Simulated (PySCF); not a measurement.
# C2H9NSeSi: core binding energies at several levels of theory

Aim: compute the core binding energies of C2H9NSeSi (`CN(C)[SiH2][SeH]`) at several levels, and see how far they spread and what each costs.

Computed with PySCF 2.14.0, with density-fitted response routines of our own, on a single molecule in the gas phase. Atoms count from 0, in the outputs and in this text.

## (1) The starting structure

14 atoms, charge 0, multiplicity 1; geometry from: PBE0-D3(BJ)/def2-SVP.

Bonds of the start (Å): C0–N1 1.44, N1–C2 1.44, N1–Si3 1.73, Si3–Se4 2.30, C0–H5 1.11, C0–H6 1.11, C0–H7 1.10, C2–H8 1.11, C2–H9 1.11, C2–H10 1.10, Si3–H11 1.50, Si3–H12 1.49, Se4–H13 1.47.

## (2) Core-electron binding energies: SCAN, X2C

What the job is given:

```
{"job": {"kind": "xps"}, "charge": 0, "multiplicity": 1}
C     -1.554138    -0.582447     0.765901
N     -0.382208     0.172943     0.402192
C     -0.579485     1.599716     0.340666
Si     1.067459    -0.567414    -0.171815
Se     2.886673     0.401641     0.838591
H     -1.954251    -0.246957     1.741213
H     -2.370586    -0.481355     0.023593
H     -1.315245    -1.652633     0.853051
H     -1.251628     1.900977    -0.487200
H     -1.022884     1.975512     1.281193
H      0.383870     2.115034     0.206535
H      1.340857    -0.425335    -1.638719
H      0.947799    -2.011097     0.179804
H      3.559332     0.664270    -0.441345
```

Level: delta-SCF UKS SCAN, pcX-2 on the ionised atom, pcseg-1 elsewhere, spin-free X2C.

Started as:

```sh
> OMP_NUM_THREADS=1 python probes_run.py task.json out
```

The driver reads the jobs from task.json and runs them one after another.

The program printed:

```text
ground state, core basis on atom 0 (C), 163 functions
  cycle   1  E = -2849.80281474  |g| = 4.58e-01
  cycle   2  E = -2849.72285062  |g| = 7.15e-01
  cycle   3  E = -2849.85707978  |g| = 1.19e-01
  cycle   4  E = -2849.86014914  |g| = 4.22e-02
  cycle   5  E = -2849.86057390  |g| = 1.03e-02
  cycle   6  E = -2849.86060638  |g| = 2.70e-03
  cycle   7  E = -2849.86060733  |g| = 8.95e-04
  cycle   8  E = -2849.86060714  |g| = 2.43e-04
  E(ground) = -2849.90860982 Eh
hole in C 1s of atom 0
  cycle   1  E = -2838.58760355  |g| = 1.50e+00
  cycle   2  E = -2835.93087373  |g| = 2.42e+00
  cycle   3  E = -2838.70225088  |g| = 8.70e-01
  cycle   4  E = -2839.07627370  |g| = 4.10e-01
  cycle   5  E = -2839.13593679  |g| = 1.51e-01
  cycle   6  E = -2839.14505487  |g| = 4.36e-02
  cycle   7  E = -2839.14608473  |g| = 1.20e-02
  cycle   8  E = -2839.14618105  |g| = 5.54e-03
  cycle   9  E = -2839.14620477  |g| = 1.96e-03
  cycle  10  E = -2839.14620830  |g| = 1.23e-03
  cycle  11  E = -2839.14620894  |g| = 3.61e-04
  E(ion) = -2839.19331111 Eh   <S^2> = 0.7707   hole on atom = 1.000   binding energy = 291.578 eV
ground state, core basis on atom 1 (N), 163 functions
  cycle   1  E = -2849.87545301  |g| = 7.47e-02
  cycle   2  E = -2849.87540466  |g| = 2.69e-02
  cycle   3  E = -2849.87538931  |g| = 2.89e-02
  cycle   4  E = -2849.87555979  |g| = 5.50e-03
  cycle   5  E = -2849.87556890  |g| = 6.40e-04
  cycle   6  E = -2849.87556747  |g| = 1.14e-04
  E(ground) = -2849.92216020 Eh
hole in N 1s of atom 1
  cycle   1  E = -2834.29249987  |g| = 1.88e+00
  cycle   2  E = -2833.11124209  |g| = 2.35e+00
  cycle   3  E = -2834.90154536  |g| = 4.86e-01
  cycle   4  E = -2834.96702255  |g| = 2.59e-01
  cycle   5  E = -2835.01205534  |g| = 8.13e-02
  cycle   6  E = -2835.01621183  |g| = 8.51e-03
  cycle   7  E = -2835.01625646  |g| = 3.77e-03
  cycle   8  E = -2835.01626708  |g| = 1.35e-03
  cycle   9  E = -2835.01626657  |g| = 5.18e-04
  cycle  10  E = -2835.01626798  |g| = 1.49e-04
  E(ion) = -2835.06172051 Eh   <S^2> = 0.7653   hole on atom = 1.000   binding energy = 404.373 eV
ground state, core basis on atom 3 (Si), 174 functions
  cycle   1  E = -2849.95938033  |g| = 2.88e-01
  cycle   2  E = -2849.95939459  |g| = 4.26e-02
  cycle   3  E = -2849.95927666  |g| = 3.83e-02
  cycle   4  E = -2849.95958760  |g| = 8.90e-03
  cycle   5  E = -2849.95961115  |g| = 1.70e-03
  cycle   6  E = -2849.95961528  |g| = 2.85e-04
  E(ground) = -2849.96658593 Eh
hole in Si 1s of atom 3
  cycle   1  E = -2781.00986331  |g| = 4.35e+00
  cycle   2  E = -2780.38956585  |g| = 2.44e+00
  cycle   3  E = -2781.12271089  |g| = 1.12e+00
  cycle   4  E = -2781.97654048  |g| = 3.87e-01
  cycle   5  E = -2782.07357006  |g| = 8.59e-02
  cycle   6  E = -2782.07722128  |g| = 3.62e-02
  cycle   7  E = -2782.07809025  |g| = 1.12e-02
  cycle   8  E = -2782.07815939  |g| = 4.10e-03
  cycle   9  E = -2782.07816443  |g| = 2.51e-03
  cycle  10  E = -2782.07816727  |g| = 5.53e-04
  cycle  11  E = -2782.07816782  |g| = 2.53e-04
  E(ion) = -2782.09325412 Eh   <S^2> = 0.7525   hole on atom = 1.000   binding energy = 1846.927 eV
hole in Si 2p of atom 3
  cycle   1  E = -2845.67405324  |g| = 1.24e+00
  cycle   2  E = -2845.05715392  |g| = 1.44e+00
  cycle   3  E = -2845.85331951  |g| = 4.56e-01
  cycle   4  E = -2845.99876197  |g| = 1.23e-01
  cycle   5  E = -2846.00800345  |g| = 3.82e-02
  cycle   6  E = -2846.00886792  |g| = 1.21e-02
  cycle   7  E = -2846.00894193  |g| = 5.30e-03
  cycle   8  E = -2846.00895604  |g| = 2.79e-03
  cycle   9  E = -2846.00896027  |g| = 4.74e-04
  E(ion) = -2846.02749329 Eh   <S^2> = 0.7519   hole on atom = 1.003   binding energy = 107.188 eV
  2p3/2 = 107.007 eV   2p1/2 = 107.632 eV
```

It took 34 s on 1 thread of Arm Neoverse V1, shared host; peak memory 0.68 GiB.

The holes in one table. −ε is the ground-state orbital energy:

| hole | stands for | environment | ΔSCF (eV; 2p as the shell's mean) | −ε (eV) | ⟨S²⟩ |
| --- | --- | --- | --- | --- | --- |
| C1s on C0 | C0, C2 | methyl carbon bonded to N | 291.58 | 274.4 | 0.771 |
| N1s on N1 | N1 | nitrogen bonded to 2 C, Si | 404.37 | 385.9 | 0.765 |
| Si1s on Si3 | Si3 | silicon bonded to N, Se, 2 H | 1846.93 | 1794.0 | 0.753 |
| Si2p on Si3 | Si3 | silicon bonded to N, Se, 2 H | 107.22 | 96.7 | 0.752 |

Each hole run stands for the others of its class of like atoms.

With the spin-orbit splitting: Si3 2p3/2 107.01, 2p1/2 107.63 eV. The table gives each 2p level as the mean over the whole 2p shell (two parts 2p3/2, one part 2p1/2), which differs a little from the single hole in the log.

## (3) Core holes by ΔSCF: B3LYP, X2C

Settings changed since step 2:

```diff
@@ -1,2 +1,2 @@
-{"job": {"kind": "xps"}, "charge": 0, "multiplicity": 1}
+{"job": {"kind": "xps", "xc": "B3LYP"}, "charge": 0, "multiplicity": 1}
 C     -1.554138    -0.582447     0.765901
```

With the program's defaults for keys left out, this is: delta-SCF UKS B3LYP, pcX-2 on the ionised atom, pcseg-1 elsewhere, spin-free X2C.

The program printed:

```text
ground state, core basis on atom 0 (C), 163 functions
  cycle   1  E = -2849.84109617  |g| = 3.84e-01
  cycle   2  E = -2849.80879227  |g| = 5.33e-01
  cycle   3  E = -2849.88108340  |g| = 8.44e-02
  cycle   4  E = -2849.88248620  |g| = 3.04e-02
  cycle   5  E = -2849.88271383  |g| = 5.36e-03
  cycle   6  E = -2849.88272035  |g| = 1.24e-03
  cycle   7  E = -2849.88272315  |g| = 2.78e-04
  E(ground) = -2849.88551889 Eh
hole in C 1s of atom 0
  cycle   1  E = -2838.61301291  |g| = 1.51e+00
  cycle   2  E = -2836.42474425  |g| = 2.36e+00
  cycle   3  E = -2838.91478289  |g| = 6.64e-01
  cycle   4  E = -2839.11083606  |g| = 3.63e-01
  cycle   5  E = -2839.16028851  |g| = 9.81e-02
  cycle   6  E = -2839.16434387  |g| = 2.62e-02
  cycle   7  E = -2839.16469906  |g| = 6.02e-03
  cycle   8  E = -2839.16472879  |g| = 2.08e-03
  cycle   9  E = -2839.16473209  |g| = 7.13e-04
  cycle  10  E = -2839.16473165  |g| = 3.43e-04
  E(ion) = -2839.16752045 Eh   <S^2> = 0.7602   hole on atom = 1.000   binding energy = 291.652 eV
ground state, core basis on atom 1 (N), 163 functions
  cycle   1  E = -2849.89592577  |g| = 5.42e-02
  cycle   2  E = -2849.89577445  |g| = 3.40e-02
  cycle   3  E = -2849.89584705  |g| = 2.88e-02
  cycle   4  E = -2849.89601650  |g| = 1.50e-03
  cycle   5  E = -2849.89601927  |g| = 2.70e-04
  E(ground) = -2849.89880181 Eh
hole in N 1s of atom 1
  cycle   1  E = -2834.32450432  |g| = 1.89e+00
  cycle   2  E = -2833.49233622  |g| = 2.21e+00
  cycle   3  E = -2834.98546204  |g| = 3.58e-01
  cycle   4  E = -2835.02818041  |g| = 1.34e-01
  cycle   5  E = -2835.03897443  |g| = 4.14e-02
  cycle   6  E = -2835.04005609  |g| = 3.46e-03
  cycle   7  E = -2835.04006278  |g| = 1.74e-03
  cycle   8  E = -2835.04006465  |g| = 5.18e-04
  cycle   9  E = -2835.04006451  |g| = 1.88e-04
  E(ion) = -2835.04284840 Eh   <S^2> = 0.7589   hole on atom = 1.000   binding energy = 404.251 eV
ground state, core basis on atom 3 (Si), 174 functions
  cycle   1  E = -2849.95378713  |g| = 1.67e-01
  cycle   2  E = -2849.95371129  |g| = 5.39e-02
  cycle   3  E = -2849.95367929  |g| = 4.75e-02
  cycle   4  E = -2849.95413135  |g| = 1.12e-02
  cycle   5  E = -2849.95415672  |g| = 1.81e-03
  cycle   6  E = -2849.95415777  |g| = 1.30e-04
  E(ground) = -2849.95702452 Eh
hole in Si 1s of atom 3
  cycle   1  E = -2781.04301419  |g| = 4.39e+00
  cycle   2  E = -2780.86475741  |g| = 2.26e+00
  cycle   3  E = -2781.52806945  |g| = 9.29e-01
  cycle   4  E = -2782.05264096  |g| = 3.40e-01
  cycle   5  E = -2782.12785652  |g| = 6.17e-02
  cycle   6  E = -2782.12918091  |g| = 3.83e-02
  cycle   7  E = -2782.12982899  |g| = 1.23e-02
  cycle   8  E = -2782.12990460  |g| = 1.99e-03
  cycle   9  E = -2782.12990663  |g| = 4.61e-04
  E(ion) = -2782.13278163 Eh   <S^2> = 0.7519   hole on atom = 1.000   binding energy = 1845.592 eV
hole in Si 2p of atom 3
  cycle   1  E = -2845.67417037  |g| = 1.23e+00
  cycle   2  E = -2845.35567509  |g| = 1.26e+00
  cycle   3  E = -2845.93260391  |g| = 3.36e-01
  cycle   4  E = -2846.00885540  |g| = 8.67e-02
  cycle   5  E = -2846.01313275  |g| = 3.11e-02
  cycle   6  E = -2846.01358295  |g| = 1.21e-02
  cycle   7  E = -2846.01365101  |g| = 2.17e-03
  cycle   8  E = -2846.01365429  |g| = 6.14e-04
  cycle   9  E = -2846.01365480  |g| = 1.77e-04
  E(ion) = -2846.01651596 Eh   <S^2> = 0.7531   hole on atom = 1.002   binding energy = 107.227 eV
  2p3/2 = 106.984 eV   2p1/2 = 107.605 eV
```

Wall time 48 s (1 thread of Arm Neoverse V1, shared host); peak memory 0.78 GiB.

The holes in one table. −ε is the ground-state orbital energy:

| hole | stands for | environment | ΔSCF (eV; 2p as the shell's mean) | −ε (eV) | ⟨S²⟩ |
| --- | --- | --- | --- | --- | --- |
| C1s on C0 | C0, C2 | methyl carbon bonded to N | 291.65 | 277.8 | 0.760 |
| N1s on N1 | N1 | nitrogen bonded to 2 C, Si | 404.25 | 389.6 | 0.759 |
| Si1s on Si3 | Si3 | silicon bonded to N, Se, 2 H | 1845.59 | 1803.5 | 0.752 |
| Si2p on Si3 | Si3 | silicon bonded to N, Se, 2 H | 107.19 | 99.3 | 0.753 |

Each hole run stands for the others of its class of like atoms.

With the spin-orbit splitting: Si3 2p3/2 106.98, 2p1/2 107.60 eV. The table gives each 2p level as the mean over the whole 2p shell (two parts 2p3/2, one part 2p1/2), which differs a little from the single hole in the log.

## (4) Core holes by ΔSCF: PBE0, X2C

Settings changed since step 3:

```diff
@@ -1,2 +1,2 @@
-{"job": {"kind": "xps", "xc": "B3LYP"}, "charge": 0, "multiplicity": 1}
+{"job": {"kind": "xps", "xc": "PBE0"}, "charge": 0, "multiplicity": 1}
 C     -1.554138    -0.582447     0.765901
```

With the program's defaults for keys left out, this is: delta-SCF UKS PBE0, pcX-2 on the ionised atom, pcseg-1 elsewhere, spin-free X2C.

The program printed:

```text
ground state, core basis on atom 0 (C), 163 functions
  cycle   1  E = -2849.21046321  |g| = 3.28e-01
  cycle   2  E = -2849.19916309  |g| = 4.00e-01
  cycle   3  E = -2849.24101846  |g| = 6.57e-02
  cycle   4  E = -2849.24181860  |g| = 2.58e-02
  cycle   5  E = -2849.24198092  |g| = 4.12e-03
  cycle   6  E = -2849.24198689  |g| = 9.80e-04
  cycle   7  E = -2849.24198526  |g| = 2.21e-04
  E(ground) = -2849.24405807 Eh
hole in C 1s of atom 0
  cycle   1  E = -2837.99436935  |g| = 1.51e+00
  cycle   2  E = -2836.69663199  |g| = 2.06e+00
  cycle   3  E = -2838.41541992  |g| = 4.81e-01
  cycle   4  E = -2838.50881738  |g| = 2.89e-01
  cycle   5  E = -2838.54269595  |g| = 7.01e-02
  cycle   6  E = -2838.54478890  |g| = 1.65e-02
  cycle   7  E = -2838.54493337  |g| = 4.17e-03
  cycle   8  E = -2838.54494915  |g| = 1.77e-03
  cycle   9  E = -2838.54495253  |g| = 7.26e-04
  cycle  10  E = -2838.54495391  |g| = 2.83e-04
  E(ion) = -2838.54700509 Eh   <S^2> = 0.7635   hole on atom = 1.000   binding energy = 291.082 eV
ground state, core basis on atom 1 (N), 163 functions
  cycle   1  E = -2849.25609115  |g| = 7.38e-02
  cycle   2  E = -2849.25598841  |g| = 3.08e-02
  cycle   3  E = -2849.25595324  |g| = 3.36e-02
  cycle   4  E = -2849.25618796  |g| = 2.02e-03
  cycle   5  E = -2849.25619084  |g| = 2.37e-04
  E(ground) = -2849.25826123 Eh
hole in N 1s of atom 1
  cycle   1  E = -2833.69644998  |g| = 1.89e+00
  cycle   2  E = -2833.03466458  |g| = 2.09e+00
  cycle   3  E = -2834.36595511  |g| = 3.38e-01
  cycle   4  E = -2834.40636471  |g| = 1.07e-01
  cycle   5  E = -2834.41292903  |g| = 3.35e-02
  cycle   6  E = -2834.41364537  |g| = 3.03e-03
  cycle   7  E = -2834.41365118  |g| = 1.55e-03
  cycle   8  E = -2834.41365305  |g| = 5.67e-04
  cycle   9  E = -2834.41365390  |g| = 1.73e-04
  E(ion) = -2834.41571819 Eh   <S^2> = 0.7611   hole on atom = 1.000   binding energy = 403.886 eV
ground state, core basis on atom 3 (Si), 174 functions
  cycle   1  E = -2849.31292372  |g| = 2.11e-01
  cycle   2  E = -2849.31281145  |g| = 4.91e-02
  cycle   3  E = -2849.31259895  |g| = 5.51e-02
  cycle   4  E = -2849.31323125  |g| = 7.84e-03
  cycle   5  E = -2849.31324393  |g| = 1.17e-03
  cycle   6  E = -2849.31324332  |g| = 9.09e-05
  E(ground) = -2849.31535091 Eh
hole in Si 1s of atom 3
  cycle   1  E = -2780.43230524  |g| = 4.39e+00
  cycle   2  E = -2780.48075172  |g| = 2.08e+00
  cycle   3  E = -2781.06007530  |g| = 8.22e-01
  cycle   4  E = -2781.46620066  |g| = 2.80e-01
  cycle   5  E = -2781.51745539  |g| = 4.71e-02
  cycle   6  E = -2781.51818807  |g| = 2.97e-02
  cycle   7  E = -2781.51858965  |g| = 8.13e-03
  cycle   8  E = -2781.51862722  |g| = 1.32e-03
  cycle   9  E = -2781.51862755  |g| = 3.62e-04
  E(ion) = -2781.52074311 Eh   <S^2> = 0.7520   hole on atom = 1.000   binding energy = 1844.785 eV
hole in Si 2p of atom 3
  cycle   1  E = -2845.04556456  |g| = 1.23e+00
  cycle   2  E = -2844.84174904  |g| = 1.14e+00
  cycle   3  E = -2845.31953609  |g| = 3.02e-01
  cycle   4  E = -2845.38073318  |g| = 7.05e-02
  cycle   5  E = -2845.38354392  |g| = 2.56e-02
  cycle   6  E = -2845.38385233  |g| = 9.38e-03
  cycle   7  E = -2845.38389087  |g| = 1.68e-03
  cycle   8  E = -2845.38389386  |g| = 5.70e-04
  cycle   9  E = -2845.38389288  |g| = 1.86e-04
  E(ion) = -2845.38599679 Eh   <S^2> = 0.7539   hole on atom = 1.002   binding energy = 106.923 eV
  2p3/2 = 106.683 eV   2p1/2 = 107.301 eV
```

Wall time 47 s (1 thread of Arm Neoverse V1, shared host); peak memory 0.79 GiB.

The holes in one table. −ε is the ground-state orbital energy:

| hole | stands for | environment | ΔSCF (eV; 2p as the shell's mean) | −ε (eV) | ⟨S²⟩ |
| --- | --- | --- | --- | --- | --- |
| C1s on C0 | C0, C2 | methyl carbon bonded to N | 291.08 | 279.1 | 0.763 |
| N1s on N1 | N1 | nitrogen bonded to 2 C, Si | 403.89 | 391.5 | 0.761 |
| Si1s on Si3 | Si3 | silicon bonded to N, Se, 2 H | 1844.79 | 1807.3 | 0.752 |
| Si2p on Si3 | Si3 | silicon bonded to N, Se, 2 H | 106.89 | 100.1 | 0.754 |

Each hole run stands for the others of its class of like atoms.

With the spin-orbit splitting: Si3 2p3/2 106.68, 2p1/2 107.30 eV. The table gives each 2p level as the mean over the whole 2p shell (two parts 2p3/2, one part 2p1/2), which differs a little from the single hole in the log.

## (5) X-ray photoelectron lines: PBE, X2C

Settings changed since step 4:

```diff
@@ -1,2 +1,2 @@
-{"job": {"kind": "xps", "xc": "PBE0"}, "charge": 0, "multiplicity": 1}
+{"job": {"kind": "xps", "xc": "PBE"}, "charge": 0, "multiplicity": 1}
 C     -1.554138    -0.582447     0.765901
```

Method: delta-SCF UKS PBE, pcX-2 on the ionised atom, pcseg-1 elsewhere, spin-free X2C.

The program printed:

```text
ground state, core basis on atom 0 (C), 163 functions
  cycle   1  E = -2849.06644130  |g| = 4.57e-01
  cycle   2  E = -2848.93807276  |g| = 8.43e-01
  cycle   3  E = -2849.12097194  |g| = 1.59e-01
  cycle   4  E = -2849.12657659  |g| = 4.66e-02
  cycle   5  E = -2849.12706784  |g| = 1.09e-02
  cycle   6  E = -2849.12710656  |g| = 2.84e-03
  cycle   7  E = -2849.12711020  |g| = 7.70e-04
  cycle   8  E = -2849.12710984  |g| = 1.68e-04
  E(ground) = -2849.13001688 Eh
hole in C 1s of atom 0
  cycle   1  E = -2837.89234272  |g| = 1.52e+00
  cycle   2  E = -2834.68004266  |g| = 2.67e+00
  cycle   3  E = -2837.85558146  |g| = 1.00e+00
  cycle   4  E = -2838.33370858  |g| = 5.22e-01
  cycle   5  E = -2838.42869785  |g| = 1.83e-01
  cycle   6  E = -2838.44323139  |g| = 5.66e-02
  cycle   7  E = -2838.44514398  |g| = 1.53e-02
  cycle   8  E = -2838.44530606  |g| = 4.91e-03
  cycle   9  E = -2838.44532150  |g| = 1.09e-03
  cycle  10  E = -2838.44532215  |g| = 3.75e-04
  E(ion) = -2838.44821117 Eh   <S^2> = 0.7609   hole on atom = 1.000   binding energy = 290.667 eV
ground state, core basis on atom 1 (N), 163 functions
  cycle   1  E = -2849.14022634  |g| = 9.20e-02
  cycle   2  E = -2849.13973926  |g| = 5.37e-02
  cycle   3  E = -2849.13930073  |g| = 7.01e-02
  cycle   4  E = -2849.14036434  |g| = 3.65e-03
  cycle   5  E = -2849.14036666  |g| = 6.72e-04
  cycle   6  E = -2849.14036978  |g| = 1.32e-04
  E(ground) = -2849.14326825 Eh
hole in N 1s of atom 1
  cycle   1  E = -2833.59028731  |g| = 1.90e+00
  cycle   2  E = -2831.35284889  |g| = 2.81e+00
  cycle   3  E = -2834.11388579  |g| = 5.67e-01
  cycle   4  E = -2834.17911046  |g| = 4.24e-01
  cycle   5  E = -2834.30004735  |g| = 1.22e-01
  cycle   6  E = -2834.30851534  |g| = 2.84e-02
  cycle   7  E = -2834.30898606  |g| = 1.15e-02
  cycle   8  E = -2834.30904918  |g| = 1.51e-03
  cycle   9  E = -2834.30905423  |g| = 3.48e-04
  E(ion) = -2834.31195226 Eh   <S^2> = 0.7589   hole on atom = 1.000   binding energy = 403.581 eV
ground state, core basis on atom 3 (Si), 174 functions
  cycle   1  E = -2849.19793239  |g| = 2.69e-01
  cycle   2  E = -2849.19742603  |g| = 7.24e-02
  cycle   3  E = -2849.19597006  |g| = 1.03e-01
  cycle   4  E = -2849.19826692  |g| = 2.06e-02
  cycle   5  E = -2849.19835017  |g| = 4.44e-03
  cycle   6  E = -2849.19835782  |g| = 4.65e-04
  E(ground) = -2849.20130862 Eh
hole in Si 1s of atom 3
  cycle   1  E = -2780.35347675  |g| = 4.42e+00
  cycle   2  E = -2779.20064273  |g| = 2.74e+00
  cycle   3  E = -2780.15728964  |g| = 1.28e+00
  cycle   4  E = -2781.26214782  |g| = 5.26e-01
  cycle   5  E = -2781.44124174  |g| = 1.19e-01
  cycle   6  E = -2781.44703830  |g| = 6.03e-02
  cycle   7  E = -2781.44954433  |g| = 2.58e-02
  cycle   8  E = -2781.44984257  |g| = 1.08e-02
  cycle   9  E = -2781.44990018  |g| = 2.02e-03
  cycle  10  E = -2781.44990050  |g| = 5.00e-04
  E(ion) = -2781.45286382 Eh   <S^2> = 0.7515   hole on atom = 1.000   binding energy = 1843.529 eV
hole in Si 2p of atom 3
  cycle   1  E = -2844.94215517  |g| = 1.24e+00
  cycle   2  E = -2843.99897323  |g| = 1.67e+00
  cycle   3  E = -2845.09487026  |g| = 4.96e-01
  cycle   4  E = -2845.26555083  |g| = 1.66e-01
  cycle   5  E = -2845.28249952  |g| = 5.53e-02
  cycle   6  E = -2845.28425512  |g| = 1.97e-02
  cycle   7  E = -2845.28440902  |g| = 8.97e-03
  cycle   8  E = -2845.28445582  |g| = 2.44e-03
  cycle   9  E = -2845.28446145  |g| = 4.45e-04
  E(ion) = -2845.28740045 Eh   <S^2> = 0.7524   hole on atom = 1.002   binding energy = 106.503 eV
  2p3/2 = 106.255 eV   2p1/2 = 106.880 eV
```

Wall time 21 s (1 thread of Arm Neoverse V1, shared host); peak memory 0.69 GiB.

Binding energies by hole, beside the orbital energy of the ground state; the difference holds orbital relaxation and, for a density functional, its self-interaction error:

| hole | stands for | environment | ΔSCF (eV; 2p as the shell's mean) | −ε (eV) | ⟨S²⟩ |
| --- | --- | --- | --- | --- | --- |
| C1s on C0 | C0, C2 | methyl carbon bonded to N | 290.67 | 269.8 | 0.761 |
| N1s on N1 | N1 | nitrogen bonded to 2 C, Si | 403.58 | 380.7 | 0.759 |
| Si1s on Si3 | Si3 | silicon bonded to N, Se, 2 H | 1843.53 | 1784.0 | 0.751 |
| Si2p on Si3 | Si3 | silicon bonded to N, Se, 2 H | 106.46 | 94.5 | 0.752 |

Each hole run stands for the others of its class of like atoms.

With the spin-orbit splitting: Si3 2p3/2 106.25, 2p1/2 106.88 eV. The table gives each 2p level as the mean over the whole 2p shell (two parts 2p3/2, one part 2p1/2), which differs a little from the single hole in the log.

(Continued in part 2 of 2.)
